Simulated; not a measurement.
# MgAs2C: how the settings move a single-point run

How sensitive is a single-point run of MgAs2C to its settings? A reference run comes first, then six runs with altered input. The cell is built on a prototype (ordering on wurtzite) and needn't be the phase found in nature.

Computed with an electronic-structure code (reference: DFT, PBE, plane waves, PAW, unless a step's input says otherwise).

### Step 1. Starting point

The structure is trigonal, space group P3m1 (No. 156). Conventional cell: a = 3.076 Å, b = 3.076 Å, c = 8.729 Å, α = 90.00°, β = 90.00°, γ = 120.00°. Mg (site symmetry 3m) is surrounded by 1 As at 2.88 Å and 6 Mg at 3.08 Å. Around C (site symmetry 3m) lie 4 As at 1.99 to 2.00 Å. As (site symmetry 3m) is surrounded by 3 C at 2.00 Å and 1 Mg at 2.88 Å. As (site symmetry 3m) is surrounded by 1 C at 1.99 Å.

As a file:

```
Mg C As
1.0
     3.07598    0.00000    0.00000
    -1.53799    2.66388    0.00000
     0.00000    0.00000    8.72884
Mg C As
1 1 2
Direct
  0.33333 0.66667 0.08044
  0.66667 0.33333 0.51544
  0.33333 0.66667 0.41095
  0.66667 0.33333 0.74317
```

### Step 2. Reference

File input.yaml:

```yaml
crystal:
  lattice:
    - [3.0759791328, 0.0, 0.0]
    - [-1.5379895664, 2.6638760705, 0.0]
    - [0.0, 0.0, 8.7288447403]
  atoms:
    - { symbol: Mg, position: [0.3333333333, 0.6666666667, 0.0804416479] }
    - { symbol: C, position: [0.6666666667, 0.3333333333, 0.5154381519] }
    - { symbol: As, position: [0.3333333333, 0.6666666667, 0.4109542444] }
    - { symbol: As, position: [0.6666666667, 0.3333333333, 0.7431659558] }
kpoints:
  mp_grid: { grid: [6, 6, 2] }
hamiltonian:
  xc: pbe
scf:
  occupations: { method: fermi_dirac, width: 0.02 }
  n_extra_bands: 5
output:
  forces: true
  stress: true
  eigenvalues: true
```

Launch:

```bash
dft run input.yaml --threads 4 --pin off --max-ram 3686MiB --backend cpu --events-out ev --progress --plain --runs-dir out
```

The program printed (excerpt; [...] marks lines left out):

```text
Warning: RAYON_NUM_THREADS=4 ignored (pool sized by the plan → 4); use --threads N
scf.n_extra_bands = 5 over 22 filled bands (N_el = 44.0): the run solves 27 bands
[...]
Pseudopotentials: kind: paw
Pseudopotential: Mg, paw, valence charge 10, recommended cutoff 420 eV (normal), Mg.paw
Pseudopotential: C, paw, valence charge 4, recommended cutoff 420 eV (normal), C.paw
Pseudopotential: As, paw, valence charge 15, recommended cutoff 420 eV (normal), As.paw
Functional definition: PBE
[...]
Crystal: 4 atoms, lattice volume = 71.524 Å³
Basis set: ecut = 420 eV, 1385 PW (Γ), exchange–correlation on 48×48×120 points (8 copies of the dense FFT grid, shifted against one another)
Bands: 27, of which v1, the nominal top of the filled ones, is band 22 counted from 1 (21 counted from 0)
Symmetry: 6 space group operations
Space group: P3m1 (ITA 156), of the structure as read, at distance tolerance 4.2e-5 Å
k-points: 14 of 72 (time reversal used)
[...]
SCF iter   1: F=—  HF=-11885.002242 eV  |F-HF|=—  |Δ(HF+E_count)|=         —  Δρ=6.45e-3  dr2=2.70e-1  ethr=1.77e-3  ⟨swp⟩=6.1  Hψ=1609  notcnv=0
[...]
SCF iter   9: F=-11884.971302 eV  HF=-11884.971302 eV  |F-HF|=9.94e-9  |Δ(HF+E_count)|=   7.00e-8  Δρ=1.95e-6  dr2=5.03e-9  ethr=2.27e-10  ⟨swp⟩=7.7  Hψ=1488  notcnv=0
[...]
SCF converged after 9 iterations
Free energy (F): -11884.971302 eV
[...]
E sigma→0 (E₀):  -11884.967023 eV
Entropy (-TS):   -0.008558 eV (-2.139 meV/atom)
Fermi energy:    9.282380 eV
[...]
--- Forces (eV/Å), atoms counted from 1 ---
  atom   1  Mg     0.00000000    -0.00000000    -0.01268373
  atom   2  C      0.00000000     0.00000000     0.22224738
  atom   3  As    -0.00000000     0.00000000    -0.28415628
  atom   4  As    -0.00000000     0.00000000     0.07450220
[...]
--- Stress (GPa, compression-positive) ---
        2.504924      -0.000000       0.000000
        0.000000       2.504924      -0.000000
       -0.000000      -0.000000       0.985022
  P = ⅓ Tr σ = 1.9983 GPa (19.983 kbar)
--- Band table (eV; the first three rows and the last of 14) ---
  k-point 0: bands = ["-66.5143", "-33.3012", "-33.2339", "-33.2339", "-27.4224", "-27.4224", "-27.3076", "-27.3076", "-27.2946", "-26.5530", "-26.5437", "-26.5437", "-26.5260", "-26.5260", "-7.9762", "-3.7367", "0.9187", "5.1952", "5.5686", "7.2218", "7.2218", "11.8012", "12.6809", [...]
[...]
```

Wall time 1.7 s (4 threads of Arm Neoverse N1, shared host); peak memory 0.33 GiB.

### Step 3. Changing settings: pseudopotentials.kind nc

Changes to input.yaml since step 2:

```diff
@@ -14,2 +14,3 @@
   xc: pbe
+  pseudopotentials: { kind: nc }
 scf:
```

Launch:

```bash
dft run input.yaml --threads 4 --pin off --max-ram 3686MiB --backend cpu --events-out ev --progress --plain --runs-dir out
```

The program printed (excerpt; [...] marks lines left out):

```text
Warning: RAYON_NUM_THREADS=4 ignored (pool sized by the plan → 4); use --threads N
scf.n_extra_bands = 5 over 22 filled bands (N_el = 44.0): the run solves 27 bands
[...]
Pseudopotentials: kind: nc
Pseudopotential: Mg, nc, valence charge 10, recommended cutoff 1142.878222 eV (normal), Mg.nc.paw
Pseudopotential: C, nc, valence charge 4, recommended cutoff 1115.666836 eV (normal), C.nc.paw
Pseudopotential: As, nc, valence charge 15, recommended cutoff 1142.878222 eV (normal), As.nc.paw
[... 1 set-up line as earlier in the session ...]
[...]
Crystal: 4 atoms, lattice volume = 71.524 Å³
Basis set: ecut = 1142.878222 eV, 6295 PW (Γ), exchange–correlation on 72×72×200 points (8 copies of the dense FFT grid, shifted against one another)
Bands: 27, of which v1, the nominal top of the filled ones, is band 22 counted from 1 (21 counted from 0)
[... 1 set-up line as earlier in the session ...]
[...]
SCF iter   1: F=—  HF=-7554.172204 eV  |F-HF|=—  |Δ(HF+E_count)|=         —  Δρ=7.47e-2  dr2=2.15e1  ethr=3.10e-3  ⟨swp⟩=6.9  Hψ=1781  notcnv=0
[...]
SCF iter  10: F=-7550.694641 eV  HF=-7550.694641 eV  |F-HF|=7.80e-10  |Δ(HF+E_count)|=   3.82e-8  Δρ=4.34e-6  dr2=9.37e-9  ethr=2.27e-10  ⟨swp⟩=12.6  Hψ=2166  notcnv=0
[...]
SCF converged after 10 iterations
Free energy (F): -7550.694641 eV
[...]
E sigma→0 (E₀):  -7550.690368 eV
Entropy (-TS):   -0.008546 eV (-2.137 meV/atom)
Fermi energy:    9.438714 eV
[...]
--- Forces (eV/Å), atoms counted from 1 ---
  atom   1  Mg     0.00000000    -0.00000000    -0.01211818
  atom   2  C      0.00000000     0.00000000     0.19252615
  atom   3  As     0.00000000    -0.00000000    -0.27649120
  atom   4  As     0.00000000     0.00000000     0.09598630
[...]
--- Stress (GPa, compression-positive) ---
        2.571414       0.000000       0.000000
       -0.000000       2.571414      -0.000000
        0.000000      -0.000000       1.008816
  P = ⅓ Tr σ = 2.0505 GPa (20.505 kbar)
--- Band table (eV; the first three rows and the last of 14) ---
[... band rows left out ...]
[...]
```

Run time: 4.3 s. Hardware: 4 threads of Arm Neoverse N1, shared host; peak memory 0.46 GiB.

After a change of potentials the difference of the totals has no physical meaning; pressure, gap, moments and forces, where computed, barely move. The two sets of potentials agree on what can be compared. Cost: 10 SCF cycles against 9, 4.3 s against 1.7 s.

### Step 4. Changed: occupations.width 0.001

Changes to input.yaml since step 2:

```diff
@@ -15,3 +15,3 @@
 scf:
-  occupations: { method: fermi_dirac, width: 0.02 }
+  occupations: { method: fermi_dirac, width: 0.001 }
   n_extra_bands: 5
```

Launch:

```bash
dft run input.yaml --threads 4 --pin off --max-ram 3686MiB --backend cpu --events-out ev --progress --plain --runs-dir out
```

The program printed (excerpt; [...] marks lines left out):

```text
Warning: RAYON_NUM_THREADS=4 ignored (pool sized by the plan → 4); use --threads N
scf.n_extra_bands = 5 over 22 filled bands (N_el = 44.0): the run solves 27 bands
[...]
[... 5 set-up lines as earlier in the session ...]
[...]
Crystal: 4 atoms, lattice volume = 71.524 Å³
Basis set: ecut = 420 eV, 1385 PW (Γ), exchange–correlation on 48×48×120 points (8 copies of the dense FFT grid, shifted against one another)
Bands: 27, of which v1, the nominal top of the filled ones, is band 22 counted from 1 (21 counted from 0)
[... 2 set-up lines as earlier in the session ...]
[...]
SCF iter   1: F=—  HF=-11884.997607 eV  |F-HF|=—  |Δ(HF+E_count)|=         —  Δρ=6.55e-3  dr2=2.80e-1  ethr=1.77e-3  ⟨swp⟩=6.1  Hψ=1609  notcnv=0
[...]
SCF iter   9: F=-11884.965597 eV  HF=-11884.965597 eV  |F-HF|=4.09e-9  |Δ(HF+E_count)|=   8.34e-8  Δρ=1.52e-6  dr2=5.85e-9  ethr=2.27e-10  ⟨swp⟩=6.7  Hψ=1586  notcnv=0
[...]
SCF converged after 9 iterations
Free energy (F): -11884.965597 eV
[...]
E sigma→0 (E₀):  -11884.965522 eV
Entropy (-TS):   -0.000150 eV (-0.038 meV/atom)
Fermi energy:    9.286565 eV
[...]
--- Forces (eV/Å), atoms counted from 1 ---
  atom   1  Mg     0.00000000    -0.00000000     0.00866525
  atom   2  C      0.00000000     0.00000000     0.24164494
  atom   3  As    -0.00000000     0.00000000    -0.29799087
  atom   4  As     0.00000000     0.00000000     0.04759357
[...]
--- Stress (GPa, compression-positive) ---
        2.580460       0.000000      -0.000000
        0.000000       2.580460      -0.000000
        0.000000      -0.000000       0.719762
  P = ⅓ Tr σ = 1.9602 GPa (19.602 kbar)
--- Band table (eV; the first three rows and the last of 14) ---
[... band rows left out ...]
[...]
```

It took 1.7 s on 4 threads of Arm Neoverse N1, shared host; peak memory 0.33 GiB.

Changing the smearing leaves the energy as it was (+0.4 meV/atom).

### Step 5. Changed: mp_grid.grid [3, 3, 3]

Changes to input.yaml since step 2:

```diff
@@ -11,3 +11,3 @@
 kpoints:
-  mp_grid: { grid: [6, 6, 2] }
+  mp_grid: { grid: [3, 3, 3] }
 hamiltonian:
```

Launch:

```bash
dft run input.yaml --threads 4 --pin off --max-ram 3686MiB --backend cpu --events-out ev --progress --plain --runs-dir out
```

The program printed (excerpt; [...] marks lines left out):

```text
Warning: RAYON_NUM_THREADS=4 ignored (pool sized by the plan → 4); use --threads N
scf.n_extra_bands = 5 over 22 filled bands (N_el = 44.0): the run solves 27 bands
[...]
[... 5 set-up lines as earlier in the session ...]
[...]
Crystal: 4 atoms, lattice volume = 71.524 Å³
Basis set: ecut = 420 eV, 1385 PW (Γ), exchange–correlation on 48×48×120 points (8 copies of the dense FFT grid, shifted against one another)
Bands: 27, of which v1, the nominal top of the filled ones, is band 22 counted from 1 (21 counted from 0)
[... 2 set-up lines as earlier in the session ...]
[...]
SCF iter   1: F=—  HF=-11885.389974 eV  |F-HF|=—  |Δ(HF+E_count)|=         —  Δρ=6.84e-3  dr2=2.18e-1  ethr=1.77e-3  ⟨swp⟩=6.1  Hψ=785  notcnv=0
[...]
SCF iter   8: F=-11885.347477 eV  HF=-11885.347477 eV  |F-HF|=1.60e-8  |Δ(HF+E_count)|=   3.11e-7  Δρ=9.91e-6  dr2=7.25e-8  ethr=2.27e-10  ⟨swp⟩=7.4  Hψ=814  notcnv=0
[...]
SCF converged after 8 iterations
Free energy (F): -11885.347477 eV
[...]
E sigma→0 (E₀):  -11885.344915 eV
Entropy (-TS):   -0.005125 eV (-1.281 meV/atom)
Fermi energy:    10.166255 eV
[...]
--- Forces (eV/Å), atoms counted from 1 ---
  atom   1  Mg     0.00000000    -0.00000000    -0.29586275
  atom   2  C      0.00000000     0.00000000    -0.16425072
  atom   3  As     0.00000000    -0.00000000     0.12082792
  atom   4  As     0.00000000     0.00000000     0.33935668
[...]
--- Stress (GPa, compression-positive) ---
        1.063344       0.000000       0.000000
        0.000000       1.063344      -0.000000
        0.000000      -0.000000       1.280126
  P = ⅓ Tr σ = 1.1356 GPa (11.356 kbar)
--- Band table (eV; the first three rows and the last of 7) ---
[... band rows left out ...]
[...]
```

Run time: 1.2 s. Hardware: 4 threads of Arm Neoverse N1, shared host; peak memory 0.33 GiB.

Changing the k-point mesh moves the energy by -94.0 meV/atom, and the pressure goes from 2.0 to 1.1 GPa and the largest force goes from 0.28 to 0.34 eV/Å. Sampling errors of the energy have no fixed sign. Cost: 8 SCF cycles against 9, 1.2 s against 1.7 s.

### Step 6. Variant: ecutwfc 350

Changes to input.yaml since step 2:

```diff
@@ -21 +21,3 @@
   eigenvalues: true
+basis:
+  ecutwfc: 350
```

Launch:

```bash
dft run input.yaml --threads 4 --pin off --max-ram 3686MiB --backend cpu --events-out ev --progress --plain --runs-dir out
```

The program printed (excerpt; [...] marks lines left out):

```text
Warning: basis.ecutwfc = 350 eV is below the records' recommended 420 eV, and the density's cutoff is lower with it unless basis.ecutrho_ratio is high enough to keep the records' density cutoff: compare with a run at a higher cutoff
Warning: RAYON_NUM_THREADS=4 ignored (pool sized by the plan → 4); use --threads N
scf.n_extra_bands = 5 over 22 filled bands (N_el = 44.0): the run solves 27 bands
[...]
[... 5 set-up lines as earlier in the session ...]
[...]
Crystal: 4 atoms, lattice volume = 71.524 Å³
Basis set: ecut = 350 eV, 1083 PW (Γ), exchange–correlation on 40×40×108 points (8 copies of the dense FFT grid, shifted against one another)
Bands: 27, of which v1, the nominal top of the filled ones, is band 22 counted from 1 (21 counted from 0)
[...]
[... 1 set-up line as earlier in the session ...]
k-points: 14 of 72 (time reversal used)
[...]
SCF iter   1: F=—  HF=-11884.962417 eV  |F-HF|=—  |Δ(HF+E_count)|=         —  Δρ=6.71e-3  dr2=2.71e-1  ethr=1.77e-3  ⟨swp⟩=6.1  Hψ=1566  notcnv=0
[...]
SCF iter   9: F=-11884.931530 eV  HF=-11884.931530 eV  |F-HF|=1.50e-9  |Δ(HF+E_count)|=   7.46e-9  Δρ=1.63e-6  dr2=3.35e-9  ethr=2.27e-10  ⟨swp⟩=7.6  Hψ=1497  notcnv=0
[...]
SCF converged after 9 iterations
Free energy (F): -11884.931530 eV
[...]
E sigma→0 (E₀):  -11884.927247 eV
Entropy (-TS):   -0.008566 eV (-2.141 meV/atom)
Fermi energy:    9.283209 eV
[...]
--- Forces (eV/Å), atoms counted from 1 ---
  atom   1  Mg     0.00000000    -0.00000000    -0.01330131
  atom   2  C      0.00000000     0.00000000     0.22102734
  atom   3  As    -0.00000000     0.00000000    -0.28170023
  atom   4  As    -0.00000000     0.00000000     0.07400644
[...]
--- Stress (GPa, compression-positive) ---
        2.464273       0.000000       0.000000
        0.000000       2.464273      -0.000000
        0.000000      -0.000000       0.982354
  P = ⅓ Tr σ = 1.9703 GPa (19.703 kbar)
--- Band table (eV; the first three rows and the last of 14) ---
[... band rows left out ...]
[...]
```

Wall time 1.4 s (4 threads of Arm Neoverse N1, shared host); peak memory 0.31 GiB.

Changing the cutoff moves the energy by +9.9 meV/atom. The lower cutoff gives the higher energy: the smaller basis describes the state less well. The log warns that the cutoff is under what these potentials recommend, so the shift is basis error.

### Step 7. Variant: dispersion d3bj

Changes to input.yaml since step 2:

```diff
@@ -14,2 +14,3 @@
   xc: pbe
+  dispersion: d3bj
 scf:
```

Launch:

```bash
dft run input.yaml --threads 4 --pin off --max-ram 3686MiB --backend cpu --events-out ev --progress --plain --runs-dir out
```

The program printed (excerpt; [...] marks lines left out):

```text
Warning: RAYON_NUM_THREADS=4 ignored (pool sized by the plan → 4); use --threads N
scf.n_extra_bands = 5 over 22 filled bands (N_el = 44.0): the run solves 27 bands
[...]
[... 5 set-up lines as earlier in the session ...]
[...]
Crystal: 4 atoms, lattice volume = 71.524 Å³
Basis set: ecut = 420 eV, 1385 PW (Γ), exchange–correlation on 48×48×120 points (8 copies of the dense FFT grid, shifted against one another)
Bands: 27, of which v1, the nominal top of the filled ones, is band 22 counted from 1 (21 counted from 0)
[... 2 set-up lines as earlier in the session ...]
[...]
SCF iter   1: F=—  HF=-11886.295258 eV  |F-HF|=—  |Δ(HF+E_count)|=         —  Δρ=6.45e-3  dr2=2.70e-1  ethr=1.77e-3  ⟨swp⟩=6.1  Hψ=1609  notcnv=0
[...]
SCF iter   9: F=-11886.264318 eV  HF=-11886.264318 eV  |F-HF|=9.94e-9  |Δ(HF+E_count)|=   7.00e-8  Δρ=1.95e-6  dr2=5.03e-9  ethr=2.27e-10  ⟨swp⟩=7.7  Hψ=1488  notcnv=0
[...]
SCF converged after 9 iterations
Free energy (F): -11886.264318 eV
[...]
E sigma→0 (E₀):  -11886.260039 eV
Entropy (-TS):   -0.008558 eV (-2.139 meV/atom)
Fermi energy:    9.282380 eV
[...]
--- Forces (eV/Å), atoms counted from 1 ---
  atom   1  Mg     0.00000000    -0.00000000     0.00613884
  atom   2  C      0.00000000     0.00000000     0.22578032
  atom   3  As     0.00000000     0.00000000    -0.26703552
  atom   4  As    -0.00000000     0.00000000     0.03502593
[...]
--- Stress (GPa, compression-positive) ---
       -0.390636      -0.000000       0.000000
       -0.000000      -0.390636      -0.000000
       -0.000000      -0.000000      -1.827244
  P = ⅓ Tr σ = -0.8695 GPa (-8.695 kbar)
--- Band table (eV; the first three rows and the last of 14) ---
[... band rows left out ...]
[...]
```

Wall time 1.7 s (4 threads of Arm Neoverse N1, shared host); peak memory 0.33 GiB.

The energy moves by -323.3 meV/atom, nearly all of it the dispersion term itself (-323.3 meV/atom); that offset belongs to the model and is no gain or loss of stability; the pressure goes from 2.0 to -0.9 GPa.

### Step 8. Variant: ecutwfc 750

Changes to input.yaml since step 2:

```diff
@@ -21 +21,3 @@
   eigenvalues: true
+basis:
+  ecutwfc: 750
```

Launch:

```bash
dft run input.yaml --threads 4 --pin off --max-ram 3686MiB --backend cpu --events-out ev --progress --plain --runs-dir out
```

The program printed (excerpt; [...] marks lines left out):

```text
Warning: RAYON_NUM_THREADS=4 ignored (pool sized by the plan → 4); use --threads N
scf.n_extra_bands = 5 over 22 filled bands (N_el = 44.0): the run solves 27 bands
[...]
[... 5 set-up lines as earlier in the session ...]
[...]
Crystal: 4 atoms, lattice volume = 71.524 Å³
Basis set: ecut = 750 eV, 3291 PW (Γ), exchange–correlation on 60×60×160 points (8 copies of the dense FFT grid, shifted against one another)
Bands: 27, of which v1, the nominal top of the filled ones, is band 22 counted from 1 (21 counted from 0)
[... 2 set-up lines as earlier in the session ...]
[...]
SCF iter   1: F=—  HF=-11885.007135 eV  |F-HF|=—  |Δ(HF+E_count)|=         —  Δρ=6.43e-3  dr2=2.70e-1  ethr=1.77e-3  ⟨swp⟩=6.2  Hψ=1600  notcnv=0
[...]
SCF iter   9: F=-11884.976406 eV  HF=-11884.976406 eV  |F-HF|=1.50e-8  |Δ(HF+E_count)|=   9.68e-8  Δρ=2.04e-6  dr2=2.70e-9  ethr=2.27e-10  ⟨swp⟩=8.4  Hψ=1481  notcnv=0
[...]
SCF converged after 9 iterations
Free energy (F): -11884.976406 eV
[...]
E sigma→0 (E₀):  -11884.972128 eV
Entropy (-TS):   -0.008556 eV (-2.139 meV/atom)
Fermi energy:    9.282061 eV
[...]
--- Forces (eV/Å), atoms counted from 1 ---
  atom   1  Mg     0.00000000    -0.00000000    -0.01261417
  atom   2  C      0.00000000     0.00000000     0.22216149
  atom   3  As    -0.00000000     0.00000000    -0.28327127
  atom   4  As    -0.00000000     0.00000000     0.07367263
[...]
--- Stress (GPa, compression-positive) ---
        2.497889       0.000000       0.000000
        0.000000       2.497889      -0.000000
        0.000000      -0.000000       0.978663
  P = ⅓ Tr σ = 1.9915 GPa (19.915 kbar)
--- Band table (eV; the first three rows and the last of 14) ---
[... band rows left out ...]
[...]
```

It took 3 s on 4 threads of Arm Neoverse N1, shared host; peak memory 0.42 GiB.

Changing the cutoff moves the energy by -1.3 meV/atom. More plane waves (750 against 420 eV) lower the energy, so the reference carries about that much basis error. Cost: 3 s against 1.7 s.

### Step 9. Comparison

```csv
run,ending,energy change,pressure (GPa),gap (eV),force (eV/Å),cycles,time
reference,converged,0,2.0,0.00,0.28,9,1.7 s
1: pseudopotentials.kind nc,converged,not comparable,2.1,0.00,0.28,10,4.3 s
2: occupations.width 0.001,converged,+0.4 meV/atom (σ→0),2.0,0.00,0.30,9,1.7 s
"3: mp_grid.grid [3, 3, 3]",converged,-94.0 meV/atom,1.1,0.00,0.34,8,1.2 s
4: ecutwfc 350,converged,+9.9 meV/atom,2.0,0.00,0.28,9,1.4 s
5: dispersion d3bj,converged,-323.3 meV/atom (offset of the dispersion model),-0.9,0.00,0.27,9,1.7 s
6: ecutwfc 750,converged,-1.3 meV/atom,2.0,0.00,0.28,9,3 s
```

Residual by cycle in the longest SCF loop of each run; runs are numbered as in the table. The quantity is the density residual dr2, in eV.

```csv
cycle,reference,run 1,run 2,run 3,run 4,run 5,run 6
1,0.27,21.5,0.28,0.218,0.271,0.27,0.27
2,0.0736,1.42,0.0633,0.0214,0.0724,0.0736,0.0738
3,0.00418,0.251,0.00409,0.0025,0.00394,0.00418,0.00418
4,0.0012,0.0392,5.8e-4,0.00114,0.00102,0.0012,0.00119
5,7.5e-5,0.0129,1.0e-4,3.5e-4,8.4e-5,7.5e-5,7.1e-5
6,8.1e-6,0.0012,4.0e-6,7.8e-6,8.8e-6,8.1e-6,8.3e-6
7,1.0e-6,1.9e-4,2.1e-6,6.0e-7,2.3e-6,1.0e-6,1.3e-6
8,1.1e-7,3.3e-6,8.0e-7,7.2e-8,1.6e-7,1.1e-7,2.0e-7
9,5.0e-9,1.1e-6,5.9e-9,-,3.3e-9,5.0e-9,2.7e-9
10,-,9.4e-9,-,-,-,-,-
```

Run 4 ran under the cutoff that the potentials recommend, as the log warns, so basis error is mixed into its values. Of the variants the dearest is «pseudopotentials.kind nc» (4.3 s), the cheapest «mp_grid.grid [3, 3, 3]» (1.2 s), on a shared host.
